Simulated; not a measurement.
# TlI3: a trial structure relaxed, part 2 of 3

Where does TlI3 go from the start given, A15 type (Pm-3n, No. 223)?

DFT r2SCAN, scalar-relativistic, plane waves, PAW.

### Step 3. Relaxing cell and atoms

input.yaml

```yaml
crystal:
  lattice:
    - [6.9775335624, 0.0, 0.0]
    - [0.0, 6.9775335624, 0.0]
    - [0.0, 0.0, 6.9775335624]
  atoms:
    - { symbol: Tl, position: [0.0, 0.0, 0.0] }
    - { symbol: Tl, position: [0.5, 0.5, 0.5] }
    - { symbol: I, position: [0.0, 0.5, 0.25] }
    - { symbol: I, position: [0.0, 0.5, 0.75] }
    - { symbol: I, position: [0.25, 0.0, 0.5] }
    - { symbol: I, position: [0.75, 0.0, 0.5] }
    - { symbol: I, position: [0.5, 0.75, 0.0] }
    - { symbol: I, position: [0.5, 0.25, 0.0] }
basis:
  ecutwfc: 500
kpoints:
  mp_grid: { grid: [6, 6, 6] }
hamiltonian:
  xc: r2scan
scf:
  occupations: { method: gaussian, width: 0.1 }
output:
  forces: true
  stress: true
  eigenvalues: true
relax:
  adjacent_minimum: "off"
  f_tol: 0.01
  max_steps: 80
  cell: { stress_tol: 0.05 }
```

The run is started by

```console
$ dft run input.yaml --threads 1 --pin off --max-ram 2560MiB --backend cpu --events-out ev --progress --plain --runs-dir out
```

The log of the run:

```text
Warning: RAYON_NUM_THREADS=1 ignored (pool sized by the plan → 1); use --threads N
Engine: dft, aarch64-unknown-linux-gnu
Pseudopotentials: kind: paw
Pseudopotential: Tl, paw, valence charge 13, recommended cutoff 500 eV (meta_gga), Tl.paw
Pseudopotential: I, paw, valence charge 17, recommended cutoff 500 eV (meta_gga), I.paw
Functional definition: r2SCAN
  parameter k0 = 0.174
  parameter k1 = 0.065
  parameter a1 = 4.9479
  exchange = r2scan_x(k0 = k0, k1 = k1, a1 = a1)
  correlation = r2scan_c
Crystal: 8 atoms, lattice volume = 339.708 Å³
Basis set: ecut = 500 eV, 8601 PW (Γ), exchange–correlation on 216×216×216 points (64 copies of the dense FFT grid, shifted against one another)
Bands: 77, of which v1, the nominal top of the filled ones, is band 64 counted from 1 (63 counted from 0)
Symmetry: 48 space group operations
Space group: Pm-3n (ITA 223), of the structure as read, at distance tolerance 7.0e-5 Å
k-points: 20 of 216
Non-local potential: Tl, projectors of the file, l = 0: 2, l = 1: 2, l = 2: 2, l = 3: 1
Non-local potential: I, projectors of the file, l = 0: 2, l = 1: 2, l = 2: 2, l = 3: 2
PAW form: soft (Blöchl's): semilocal exchange-correlation on the pseudo side does not see the compensation charge
PAW frozen core: Tl, regenerated for the run's functional (the file was generated under x = pbe(κ = 0.804, μ = 0.2195149727645171), c = pbe(β = 0.06672455060314922))
PAW frozen core: I, regenerated for the run's functional (the file was generated under x = pbe(κ = 0.804, μ = 0.2195149727645171), c = pbe(β = 0.06672455060314922))
PAW one-centre angular grid: Tl, 590 points (default); XC on 160 Gauss nodes
PAW one-centre angular grid: I, 590 points (default); XC on 160 Gauss nodes
Initial density: superposition of atomic densities (neutral atoms: chi_scale 0, normalization atom), corrected by the library's trained network
Initial wavefunctions: pseudopotential atomic-orbital guess
Functional: x = r2scan, c = r2scan; τ floored in thin density (d = 2e-4 eV/Å³)
SCF iter   1: F=—  HF=-68087.036147 eV  |F-HF|=—  |Δ(HF+E_count)|=         —  Δρ=4.95e-3  dr2=8.40e-2  dr2_τ=8.34e-3  ethr=1.77e-3  ⟨swp⟩=7.4  Hψ=6298  notcnv=0  defer=78
preconditioner: auto → Kerker (q_TF=auto, 2.319 Å⁻¹)  [metal: Δε(μ)=0.005 eV  Ē_g=11.363 eV  σ=0.100 eV  W_gap=0.03  n_scr=80 (ndim 8)  ℏωp=16.6 eV  f_vac=0.002  D(μ)=12.86/eV (n_scr^D=92)]
SCF iter   2: F=—  HF=-68087.024930 eV  |F-HF|=—  |Δ(HF+E_count)|=   1.12e-2  Δρ=2.41e-3  dr2=2.18e-2  dr2_τ=7.82e-4  ethr=6.56e-5  ⟨swp⟩=2.0  Hψ=2526  notcnv=0  defer=99
SCF iter   3: F=—  HF=-68087.018863 eV  |F-HF|=—  |Δ(HF+E_count)|=   6.07e-3  Δρ=4.41e-4  dr2=8.26e-4  dr2_τ=3.42e-5  ethr=1.71e-5  ⟨swp⟩=3.0  Hψ=3157  notcnv=0  defer=99
SCF iter   4: F=—  HF=-68087.019267 eV  |F-HF|=—  |Δ(HF+E_count)|=   4.04e-4  Δρ=1.87e-4  dr2=1.40e-4  dr2_τ=3.10e-6  ethr=6.46e-7  ⟨swp⟩=2.0  Hψ=2730  notcnv=0  defer=99
SCF iter   5: F=—  HF=-68087.019310 eV  |F-HF|=—  |Δ(HF+E_count)|=   4.25e-5  Δρ=8.31e-5  dr2=3.05e-5  dr2_τ=3.65e-7  ethr=1.09e-7  ⟨swp⟩=2.0  Hψ=2592  notcnv=0  defer=99
SCF iter   6: F=—  HF=-68087.019481 eV  |F-HF|=—  |Δ(HF+E_count)|=   1.71e-4  Δρ=2.19e-5  dr2=3.80e-6  dr2_τ=2.88e-8  ethr=2.38e-8  ⟨swp⟩=2.0  Hψ=2129  notcnv=0  defer=99
SCF iter   7: F=—  HF=-68087.019481 eV  |F-HF|=—  |Δ(HF+E_count)|=   6.33e-7  Δρ=6.69e-6  dr2=4.23e-7  dr2_τ=2.91e-9  ethr=2.97e-9  ⟨swp⟩=2.0  Hψ=2130  notcnv=0  defer=99
SCF iter   8: F=-68087.019481 eV  HF=-68087.019481 eV  |F-HF|=1.34e-8  |Δ(HF+E_count)|=   3.30e-8  Δρ=2.58e-6  dr2=5.07e-8  dr2_τ=5.16e-10  ethr=7.81e-11  ⟨swp⟩=15.6  Hψ=7680  notcnv=0
SCF 1 converged in 8 iterations: F = -68087.019481 eV  dr2 = 5.07e-8
relax step   1: F+E_penalty+E_count = -68087.01948128 eV  Δ(F+E_penalty+E_count) = +0.000e0 eV  max|allowed force component| = 6.867e-18 eV/Å  Δτ_max = 0.0000 Å  P = -2.308 GPa  Ω = 339.708 Å³  (8 SCF iters, dr2 threshold 1.00e-7 eV, accepted)
Crystal: 8 atoms, lattice volume = 315.899 Å³
Basis set: ecut = 500 eV, 8121 PW (Γ), exchange–correlation on 216×216×216 points (64 copies of the dense FFT grid, shifted against one another)
Initial density: handed on by an earlier stage of this run
Initial wavefunctions: those handed on with the density
iter 1 solved again at ethr=4.27e-5 eV; its pass at ethr=3.10e-3 eV (dr2=5.46e-2 eV) is discarded
SCF iter   1: F=—  HF=-68087.058343 eV  |F-HF|=—  |Δ(HF+E_count)|=         —  Δρ=2.06e-3  dr2=5.31e-2  dr2_τ=1.27e-1  ethr=4.27e-5  ⟨swp⟩=2.6  Hψ=7033  notcnv=0
preconditioner: auto → Kerker (q_TF=auto, 2.347 Å⁻¹)  [metal: Δε(μ)=0.006 eV  Ē_g=11.527 eV  σ=0.100 eV  W_gap=0.03  n_scr=80 (ndim 8)  ℏωp=17.2 eV  f_vac=0.000  D(μ)=13.07/eV (n_scr^D=92)]
SCF iter   2: F=—  HF=-68087.315847 eV  |F-HF|=—  |Δ(HF+E_count)|=   2.58e-1  Δρ=1.46e-3  dr2=2.80e-2  dr2_τ=7.91e-5  ethr=4.15e-5  ⟨swp⟩=2.7  Hψ=2516  notcnv=0
SCF iter   3: F=—  HF=-68087.304214 eV  |F-HF|=—  |Δ(HF+E_count)|=   1.16e-2  Δρ=6.47e-4  dr2=4.16e-3  dr2_τ=7.64e-5  ethr=2.19e-5  ⟨swp⟩=2.2  Hψ=2090  notcnv=0
SCF iter   4: F=—  HF=-68087.304068 eV  |F-HF|=—  |Δ(HF+E_count)|=   1.46e-4  Δρ=4.98e-4  dr2=1.20e-3  dr2_τ=2.27e-5  ethr=3.25e-6  ⟨swp⟩=2.0  Hψ=1936  notcnv=0
SCF iter   5: F=—  HF=-68087.304095 eV  |F-HF|=—  |Δ(HF+E_count)|=   2.75e-5  Δρ=1.18e-4  dr2=3.99e-5  dr2_τ=3.48e-6  ethr=9.34e-7  ⟨swp⟩=2.0  Hψ=2009  notcnv=0
SCF iter   6: F=—  HF=-68087.304294 eV  |F-HF|=—  |Δ(HF+E_count)|=   1.99e-4  Δρ=6.23e-5  dr2=8.07e-6  dr2_τ=3.07e-7  ethr=3.12e-8  ⟨swp⟩=2.9  Hψ=2915  notcnv=0
SCF iter   7: F=-68087.304309 eV  HF=-68087.304308 eV  |F-HF|=3.82e-7  |Δ(HF+E_count)|=   1.41e-5  Δρ=1.22e-5  dr2=5.06e-7  dr2_τ=2.83e-8  ethr=6.25e-10  ⟨swp⟩=13.4  Hψ=9081  notcnv=0
SCF 2 converged in 7 iterations: F = -68087.304309 eV  dr2 = 5.06e-7
relax step   2: F+E_penalty+E_count = -68087.30430878 eV  Δ(F+E_penalty+E_count) = -2.848e-1 eV  max|allowed force component| = 8.240e-18 eV/Å  Δτ_max = 0.0000 Å  P = -1.407 GPa  Ω = 315.899 Å³  energy of the carried Pulay correction = +2.744e-3 eV  (7 SCF iters, dr2 threshold 8.00e-7 eV, accepted)
Crystal: 8 atoms, lattice volume = 284.813 Å³
Basis set: ecut = 500 eV, 7123 PW (Γ), exchange–correlation on 216×216×216 points (64 copies of the dense FFT grid, shifted against one another)
iter 1 solved again at ethr=8.36e-5 eV; its pass at ethr=3.10e-3 eV (dr2=1.07e-1 eV) is discarded
SCF iter   1: F=—  HF=-68086.957156 eV  |F-HF|=—  |Δ(HF+E_count)|=         —  Δρ=3.01e-3  dr2=1.04e-1  dr2_τ=2.58e-1  ethr=8.36e-5  ⟨swp⟩=3.4  Hψ=7241  notcnv=0
preconditioner: auto → Kerker (q_TF=auto, 2.388 Å⁻¹)  [metal: Δε(μ)=0.003 eV  Ē_g=11.756 eV  σ=0.100 eV  W_gap=0.02  n_scr=80 (ndim 8)  ℏωp=18.1 eV  f_vac=0.000  D(μ)=12.33/eV (n_scr^D=92)]
SCF iter   2: F=—  HF=-68087.414131 eV  |F-HF|=—  |Δ(HF+E_count)|=   4.57e-1  Δρ=2.09e-3  dr2=5.05e-2  dr2_τ=2.13e-4  ethr=8.09e-5  ⟨swp⟩=2.9  Hψ=2523  notcnv=0  defer=6
SCF iter   3: F=—  HF=-68087.394208 eV  |F-HF|=—  |Δ(HF+E_count)|=   1.99e-2  Δρ=8.74e-4  dr2=6.51e-3  dr2_τ=2.44e-4  ethr=3.94e-5  ⟨swp⟩=2.4  Hψ=2208  notcnv=0  defer=6
SCF iter   4: F=—  HF=-68087.393866 eV  |F-HF|=—  |Δ(HF+E_count)|=   3.42e-4  Δρ=6.03e-4  dr2=1.54e-3  dr2_τ=3.51e-5  ethr=5.09e-6  ⟨swp⟩=2.0  Hψ=1939  notcnv=0  defer=6
SCF iter   5: F=—  HF=-68087.393957 eV  |F-HF|=—  |Δ(HF+E_count)|=   9.14e-5  Δρ=1.33e-4  dr2=4.84e-5  dr2_τ=5.54e-6  ethr=1.20e-6  ⟨swp⟩=2.0  Hψ=2008  notcnv=0  defer=6
SCF iter   6: F=—  HF=-68087.394143 eV  |F-HF|=—  |Δ(HF+E_count)|=   1.86e-4  Δρ=5.75e-5  dr2=6.79e-6  dr2_τ=2.32e-7  ethr=3.78e-8  ⟨swp⟩=3.0  Hψ=3049  notcnv=0  defer=6
SCF iter   7: F=-68087.394152 eV  HF=-68087.394152 eV  |F-HF|=2.56e-7  |Δ(HF+E_count)|=   8.88e-6  Δρ=1.20e-5  dr2=4.50e-7  dr2_τ=3.37e-8  ethr=6.25e-10  ⟨swp⟩=12.7  Hψ=8848  notcnv=0
SCF 3 converged in 7 iterations: F = -68087.394152 eV  dr2 = 4.50e-7
relax step   3: F+E_penalty+E_count = -68087.39415186 eV  Δ(F+E_penalty+E_count) = -8.984e-2 eV  max|allowed force component| = 1.879e-17 eV/Å  Δτ_max = 0.0000 Å  P = +0.758 GPa  Ω = 284.813 Å³  energy of the carried Pulay correction = +6.642e-3 eV  (7 SCF iters, dr2 threshold 8.00e-7 eV, accepted)
[... 12 lines left out ...]
relax step   4: F+E_penalty+E_count = -68087.41235201 eV  Δ(F+E_penalty+E_count) = -1.820e-2 eV  max|allowed force component| = 7.655e-18 eV/Å  Δτ_max = 0.0000 Å  P = -0.112 GPa  Ω = 294.978 Å³  energy of the carried Pulay correction = +5.325e-3 eV  (7 SCF iters, dr2 threshold 8.00e-7 eV, accepted)
[... 12 lines left out ...]
relax step   5: F+E_penalty+E_count = -68087.41303192 eV  Δ(F+E_penalty+E_count) = -6.799e-4 eV  max|allowed force component| = 7.576e-18 eV/Å  Δτ_max = 0.0000 Å  P = -0.004 GPa  Ω = 293.593 Å³  energy of the carried Pulay correction = +5.502e-3 eV  (7 SCF iters, dr2 threshold 3.15e-8 eV, accepted)
Basis set: ecut = 500 eV, 7441 PW (Γ), exchange–correlation on 200×200×200 points (64 copies of the dense FFT grid, shifted against one another)
Initial wavefunctions: pseudopotential atomic-orbital guess (no wavefunctions were taken with the density)
iter 1 solved again at ethr=1.47e-7 eV; its pass at ethr=3.10e-3 eV (dr2=1.89e-4 eV) is discarded
SCF iter   1: F=—  HF=-68087.409190 eV  |F-HF|=—  |Δ(HF+E_count)|=         —  Δρ=1.20e-4  dr2=3.35e-6  dr2_τ=1.46e-5  ethr=1.47e-7  ⟨swp⟩=3.8  Hψ=10607  notcnv=0
preconditioner: auto → Kerker (q_TF=auto, 2.376 Å⁻¹)  [metal: Δε(μ)=0.005 eV  Ē_g=11.611 eV  σ=0.100 eV  W_gap=0.03  n_scr=80 (ndim 8)  ℏωp=17.9 eV  f_vac=0.000  D(μ)=12.52/eV (n_scr^D=92)]
SCF iter   2: F=—  HF=-68087.408938 eV  |F-HF|=—  |Δ(HF+E_count)|=   2.52e-4  Δρ=6.31e-5  dr2=9.14e-7  dr2_τ=6.84e-7  ethr=2.62e-9  ⟨swp⟩=2.0  Hψ=2242  notcnv=0
SCF iter   3: F=—  HF=-68087.408944 eV  |F-HF|=—  |Δ(HF+E_count)|=   6.03e-6  Δρ=2.85e-6  dr2=1.05e-8  dr2_τ=1.37e-9  ethr=7.14e-10  ⟨swp⟩=2.1  Hψ=2315  notcnv=0
SCF iter   4: F=—  HF=-68087.408944 eV  |F-HF|=—  |Δ(HF+E_count)|=   1.79e-8  Δρ=4.09e-7  dr2=6.44e-10  dr2_τ=2.18e-11  ethr=8.17e-12  ⟨swp⟩=2.8  Hψ=2705  notcnv=0
SCF iter   5: F=—  HF=-68087.408944 eV  |F-HF|=—  |Δ(HF+E_count)|=  8.73e-11  Δρ=1.15e-7  dr2=1.09e-10  dr2_τ=1.87e-12  ethr=1.00e-12  ⟨swp⟩=10.1  Hψ=7004  notcnv=0
SCF iter   6: F=-68087.408944 eV  HF=-68087.408944 eV  |F-HF|=1.46e-11  |Δ(HF+E_count)|=  2.91e-11  Δρ=5.50e-8  dr2=1.65e-11  dr2_τ=2.49e-13  ethr=1.00e-12  ⟨swp⟩=4.0  Hψ=4888  notcnv=0
SCF 6 converged in 6 iterations: F = -68087.408944 eV  dr2 = 1.65e-11
relax step   6: F+E_penalty+E_count = -68087.40894414 eV  Δ(F+E_penalty+E_count) = +4.088e-3 eV  max|allowed force component| = 9.207e-18 eV/Å  Δτ_max = 0.0000 Å  P = -0.013 GPa  Ω = 293.593 Å³  stress off target by 1.31e-2 GPa  SCF on the basis re-selected at this cell (its energy is not comparable with the rows above)  (6 SCF iters)
basis re-selected at this cell: Δ(F+E_penalty+E_count) = +4.088e-3 eV, ΔP = -0.009 GPa vs the last step (what re-selecting the basis moved, of the pressure what is left beyond the Pulay correction that the steps carried, after the strain that the cell walked since its last selection, with what the two solves' SCF thresholds leave and, on support functions, any second-order correction that the steps lacked; it is no measure of the basis error at this ecutwfc). The dense FFT grid was sized anew with the basis: this SCF ran on 50×50×50 points, the steps before it on 54×54×54, so part of this shift can come from that change (see relax.cell in the input reference). This SCF's stress stands 1.31e-2 GPa from its target on what of the cell is left free (relax.cell.stress_tol is 5.00e-2 GPa) and its largest allowed force component is 9.21e-18 eV/Å (relax.f_tol is 1.00e-2 eV/Å): within both
SCF converged after 6 iterations
Free energy (F): -68087.408944 eV
Harris-Foulkes:  -68087.408944 eV  (|F-HF|=1.46e-11)
Internal energy: -68087.346323 eV  (E = F + TS)
E sigma→0 (E₀):  -68087.377633 eV
Entropy (-TS):   -0.062621 eV (-7.828 meV/atom)
Fermi energy:    5.965793 eV
--- Per-component energies (eV) ---
  E_band       = -2354.687434
  E_kinetic    = 1793.025895
  E_local      = -13027.775026  (includes V_loc(G=0)·N_el)
  E_nonlocal   = 86.480383
  E_hartree    = 6485.948745
  E_xc         = -1161.843731
  E_vxc        = -1149.045531  (∫ρ·V_xc dr)
  E_paw        = -49402.727945  (= ΣΔE_a)
  E_vpaw       = -3101.980669  (= ΣTr[D̂ρ^β])
  E_aug_tail   = -0.000123  (compensation charges beyond the density's cutoff)
  E_vtau       = 72.710205  (kinetic-family band-sum trace: ∫τ·v_τ [+ j·A + Jᵃ·Aᵃ] dr)
  E_ewald      = -12862.972361
  E_core_change = 2.517840  (= ΣΔE_core)
  E_smearing   = -0.062621  (= −TS)
  E_closure    = -0.000000  (closes the sum)
  Σ components = -68087.408944   (vs F -68087.408944, Δ=0.00e0)
--- Forces (eV/Å), atoms counted from 1 ---
  atom   1  Tl    -0.00000000    -0.00000000    -0.00000000
  atom   2  Tl    -0.00000000    -0.00000000     0.00000000
  atom   3  I      0.00000000    -0.00000000     0.00000000
  atom   4  I     -0.00000000     0.00000000    -0.00000000
  atom   5  I     -0.00000000     0.00000000    -0.00000000
  atom   6  I     -0.00000000    -0.00000000     0.00000000
  atom   7  I      0.00000000     0.00000000    -0.00000000
  atom   8  I     -0.00000000     0.00000000     0.00000000
  max |Σ_I F_I| component: 1.40e-17 eV/Å
--- Stress (GPa, compression-positive) ---
       -0.013140       0.000000      -0.000000
        0.000000      -0.013140       0.000000
        0.000000       0.000000      -0.013140
  P = ⅓ Tr σ = -0.0131 GPa (-0.131 kbar)
--- Band table (eV; the first three rows and the last of 20) ---
  k-point 0: bands = ["-39.2463", "-39.2460", "-39.2460", "-39.2246", "-39.2246", "-39.2246", "-39.1638", "-39.1638", "-39.1638", "-39.1629", "-39.1629", "-39.1629", "-39.1584", "-39.1584", "-39.1584", "-39.1583", "-39.1583", "-39.1583", "-38.9299", "-38.9299", "-38.9295", "-38.9294", "-38.9294", "-38.9294", "-38.9291", "-38.9286", "-38.9286", "-38.9286", "-38.9277", "-38.9277", "-6.9723", "-6.2888", "-6.2888", "-5.2432", "-5.2432", "-5.2432", "-4.3981", "-4.3981", "-4.3909", "-4.3909", "-4.3909", "-4.3827", "-4.3827", "-4.3827", "-4.3299", "-4.3299", "1.0343", "2.0549", "2.0549", "2.2316", "2.9219", "2.9219", "2.9219", "3.8162", "4.7844", "4.7844", "4.7844", "4.8945", "4.8945", "4.8945", "5.6627", "5.6627", "5.6627", "7.6698", "7.6698", "7.6698", "10.5418", "10.5418", "10.5418", "10.6859", "10.6859", "10.6859", "13.3938", "14.3470", "14.4645", "14.4645", "14.8408"]
  k-point 1: bands = ["-39.2462", "-39.2460", "-39.2447", "-39.2260", "-39.2246", "-39.2246", "-39.1637", "-39.1636", "-39.1636", "-39.1629", "-39.1627", "-39.1627", "-39.1587", "-39.1587", "-39.1584", "-39.1583", "-39.1583", "-39.1583", "-38.9299", "-38.9299", "-38.9295", "-38.9294", "-38.9294", "-38.9294", "-38.9291", "-38.9286", "-38.9286", "-38.9286", "-38.9278", "-38.9278", "-6.9231", "-6.3275", "-6.2404", "-5.3489", "-5.2504", "-5.2504", "-4.3972", "-4.3909", "-4.3903", "-4.3881", "-4.3881", "-4.3833", "-4.3743", "-4.3743", "-4.3390", "-4.3336", "1.0432", "1.9496", "2.1902", "2.2248", "2.9284", "2.9284", "3.1111", "3.8750", "4.4614", "4.4614", "4.8333", "5.0861", "5.2779", "5.2779", "5.5638", "5.5638", "5.5907", "7.1128", "7.6763", "7.6763", "10.2682", "10.7066", "10.7066", "10.7217", "10.7820", "10.7820", "13.5836", "13.9864", "14.4687", "14.5877", "14.6575"]
  k-point 2: bands = ["-39.2462", "-39.2461", "-39.2407", "-39.2300", "-39.2246", "-39.2246", "-39.1635", "-39.1634", "-39.1634", "-39.1631", "-39.1620", "-39.1620", "-39.1596", "-39.1596", "-39.1584", "-39.1583", "-39.1583", "-39.1583", "-38.9298", "-38.9298", "-38.9295", "-38.9295", "-38.9295", "-38.9295", "-38.9289", "-38.9286", "-38.9285", "-38.9285", "-38.9278", "-38.9278", "-6.7888", "-6.4405", "-6.0985", "-5.5985", "-5.2644", "-5.2644", "-4.3939", "-4.3888", "-4.3877", "-4.3877", "-4.3847", "-4.3814", "-4.3547", "-4.3527", "-4.3527", "-4.3428", "1.0860", "1.5770", "2.3326", "2.5981", "2.9342", "2.9342", "3.4286", "4.2546", "4.2546", "4.3619", "4.9726", "5.1406", "5.3311", "5.3311", "5.4062", "5.6589", "5.6589", "6.0101", "7.6856", "7.6856", "9.8296", "10.8194", "11.0063", "11.0063", "11.0637", "11.0637", "13.2502", "14.0915", "14.2226", "14.2226", "14.6439"]
  k-point 19: bands = ["-39.2354", "-39.2354", "-39.2354", "-39.2354", "-39.2354", "-39.2354", "-39.1610", "-39.1610", "-39.1610", "-39.1610", "-39.1608", "-39.1608", "-39.1608", "-39.1608", "-39.1608", "-39.1608", "-39.1605", "-39.1605", "-38.9297", "-38.9297", "-38.9297", "-38.9297", "-38.9297", "-38.9297", "-38.9283", "-38.9283", "-38.9283", "-38.9283", "-38.9283", "-38.9283", "-5.9718", "-5.9718", "-5.9718", "-5.9718", "-5.9718", "-5.9718", "-4.3955", "-4.3955", "-4.3955", "-4.3955", "-4.3623", "-4.3623", "-4.3623", "-4.3623", "-4.3623", "-4.3623", "0.8493", "0.8493", "3.9343", "3.9343", "3.9343", "3.9343", "3.9343", "3.9343", "5.1228", "5.1228", "5.1228", "5.1228", "5.1228", "5.1228", "5.2492", "5.2492", "5.4006", "5.4006", "5.4006", "5.4006", "10.3922", "10.3922", "10.3922", "10.3922", "10.3922", "10.3922", "14.6531", "14.6531", "14.6531", "14.6531", "14.6531"]
--- Relaxed structure (5 steps of the walk, 5 accepted, 1 SCFs on fresh bases) ---
  F+E_penalty+E_count = -68087.40894414 eV   max|allowed force component| = 9.207e-18 eV/Å   (the final SCF, on the basis selected at the relaxed cell)
  cell:  # Å, volume = 293.5930 Å³
    - [6.646329708653375, -2.738431639675601e-34, -1.1234591342258875e-33]
    - [1.2348019591357744e-33, 6.646329708653375, 0.0]
    - [-1.1234591342258875e-33, 0.0, 6.646329708653375]
  atoms:
    - { symbol: Tl, position: [3.2333365808335536e-34, 4.160047898977203e-36, -2.2462461657544084e-37] }
    - { symbol: Tl, position: [0.5, 0.5, 0.5] }
    - { symbol: I, position: [-2.9519268611878392e-34, 0.5, 0.25] }
    - { symbol: I, position: [-2.974928421925164e-34, 0.5, 0.7500000000000001] }
    - { symbol: I, position: [0.25, 1.8673493625149711e-34, 0.5] }
    - { symbol: I, position: [0.7500000000000001, 3.7477269527913176e-34, 0.5] }
    - { symbol: I, position: [0.5, 0.7500000000000001, 7.510548679816506e-35] }
    - { symbol: I, position: [0.5, 0.25, -7.267954093915027e-35] }
```

Run time: 7.6 min. Hardware: 1 thread of Arm Neoverse V2, shared host; peak memory 1.4 GiB.

The steps of the relaxation:

| step | energy from step 1 (eV/cell) | largest force component (eV/Å) | pressure (GPa) | volume (Å³) |
| --- | --- | --- | --- | --- |
| 1 | 0.0000 | 0.0000 | -2.31 | 339.71 |
| 2 | -0.2848 | 0.0000 | -1.41 | 315.90 |
| 3 | -0.3747 | 0.0000 | 0.76 | 284.81 |
| 4 | -0.3929 | 0.0000 | -0.11 | 294.98 |
| 5 | -0.3936 | 0.0000 | 0.00 | 293.59 |
| 6 | -0.3895 | 0.0000 | -0.01 | 293.59 |

Step 1 is the start. Step 6 repeats the geometry before it on a plane-wave basis chosen anew for that cell, so its energy need not be comparable with the rows above.

|  | before | after | change |
| --- | --- | --- | --- |
| a (Å) | 6.978 | 6.646 | -4.7 % |
| b (Å) | 6.978 | 6.646 | -4.7 % |
| c (Å) | 6.978 | 6.646 | -4.7 % |
| volume (Å³/atom) | 42.46 | 36.70 | -13.6 % |
| shortest distance (Å) | 3.489 | 3.323 | -4.7 % |
| space group (0.01 Å) | Pm-3n | Pm-3n | same |

Forces and stress were held to the start's 48 operations: a distortion of lower symmetry was not tested.

(Part 2 of 3 ends here.)
